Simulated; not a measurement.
# LiZrO2: one candidate of a structure search

Aim: relax a trial structure of LiZrO2 and see where it ends.

Program: an electronic-structure code. Level of theory: DFT PBE, scalar-relativistic, plane waves, PAW. These are calculated values, not measurements.

## (1) Starting point

Symmetry: Fmm2, No. 42, orthorhombic system. The conventional cell has a = 5.254 Å, b = 5.490 Å, c = 6.451 Å, α = 90.00°, β = 90.00°, γ = 90.00°. Around Li (site symmetry mm2) lie 2 O at 1.73 Å. Zr (site symmetry mm2) is surrounded by 2 O at 1.58 Å. O (site symmetry m) is surrounded by 1 Zr at 1.58 Å and 1 Li at 1.73 Å.

Structure file:

```
CELL_PARAMETERS angstrom
0.00000 2.74516 3.22528
2.62685 0.00000 3.22528
2.62685 2.74516 0.00000
ATOMIC_POSITIONS crystal
Li 0.07546 0.07546 0.92454
Zr 0.66992 0.66992 0.33008
O 0.48972 0.02710 0.97290
O 0.02710 0.48972 0.51028
```

The cell is invented: random cell by space group and Wyckoff sites (Fmm2, No. 42). Its size is a rough estimate.

## (2) A first look at the guess

Contents of input.yaml:

```yaml
crystal:
  lattice:
    - [0.0, 2.74515674, 3.22528341]
    - [2.62685371, 0.0, 3.22528341]
    - [2.62685371, 2.74515674, 0.0]
  atoms:
    - { symbol: Li, position: [0.07546265, 0.07546265, 0.92453735] }
    - { symbol: Zr, position: [0.66991557, 0.66991557, 0.33008443] }
    - { symbol: O, position: [0.48972423, 0.02710109, 0.97289891] }
    - { symbol: O, position: [0.02710109, 0.48972423, 0.51027577] }
basis:
  ecutwfc: 420
kpoints:
  mp_grid: { grid: [6, 6, 6] }
hamiltonian:
  xc: pbe
scf:
  occupations: { method: gaussian, width: 0.1 }
  lower_state_search: "off"
output:
  forces: true
  stress: true
  eigenvalues: true
```

The run is started by

```console
> dft run input.yaml --threads 1 --pin off --max-ram 2560MiB --backend cpu --events-out ev --progress --plain --runs-dir out
```

Output, cut to the lines that bear on the results:

```text
Warning: RAYON_NUM_THREADS=1 ignored (pool sized by the plan → 1); use --threads N
[...]
Pseudopotentials: kind: paw
Pseudopotential: Li, paw, valence charge 3, recommended cutoff 420 eV (normal), Li.paw
Pseudopotential: Zr, paw, valence charge 12, recommended cutoff 420 eV (normal), Zr.paw
Pseudopotential: O, paw, valence charge 6, recommended cutoff 420 eV (normal), O.paw
Functional definition: PBE
[...]
Crystal: 4 atoms, lattice volume = 46.516 Å³
Basis set: ecut = 420 eV, 895 PW (Γ), exchange–correlation on 60×60×54 points (8 copies of the dense FFT grid, shifted against one another)
Bands: 18, of which v1, the nominal top of the filled ones, is band 14 counted from 1 (13 counted from 0)
Symmetry: 4 space group operations
[...]
E sigma→0 (E₀):  -5518.992237 eV
Entropy (-TS):   -0.007149 eV (-1.787 meV/atom)
Fermi energy:    11.062173 eV
[...]
--- Forces (eV/Å), atoms counted from 1 ---
  atom   1  Li     0.00000000     0.00000000    -0.38921056
  atom   2  Zr     0.00000000    -0.00000000   -19.02190373
  atom   3  O      0.00000000   -16.09867178     9.70550792
  atom   4  O     -0.00000000    16.09867178     9.70550792
[...]
--- Stress (GPa, compression-positive) ---
       21.823106      -0.000000      -0.000000
       -0.000000     186.906030       0.000000
       -0.000000       0.000000      38.712841
  P = ⅓ Tr σ = 82.4807 GPa (824.807 kbar)
--- Band table (eV; the first three rows and the last of 46) ---
  k-point 0: bands = ["-37.9593", "-35.7586", "-19.3654", "-16.4021", "-15.7676", "-8.7577", "-5.0482", "3.2791", "3.4768", "3.9782", "5.3932", "7.2099", "9.5175", "10.1822", "11.5976", "13.7783", "14.6664", "18.3005"]
[...]
```

It took 13 s on 1 thread of Intel Xeon at 2.50GHz (Skylake/Cascade Lake), shared host; peak memory 0.37 GiB.

From the probe: pressure 82.5 GPa, largest force 19.02 eV/Å, gap on this mesh none (metal). A guess like this is first relaxed loosely on the coarse mesh.

[end of part 1 of 3]
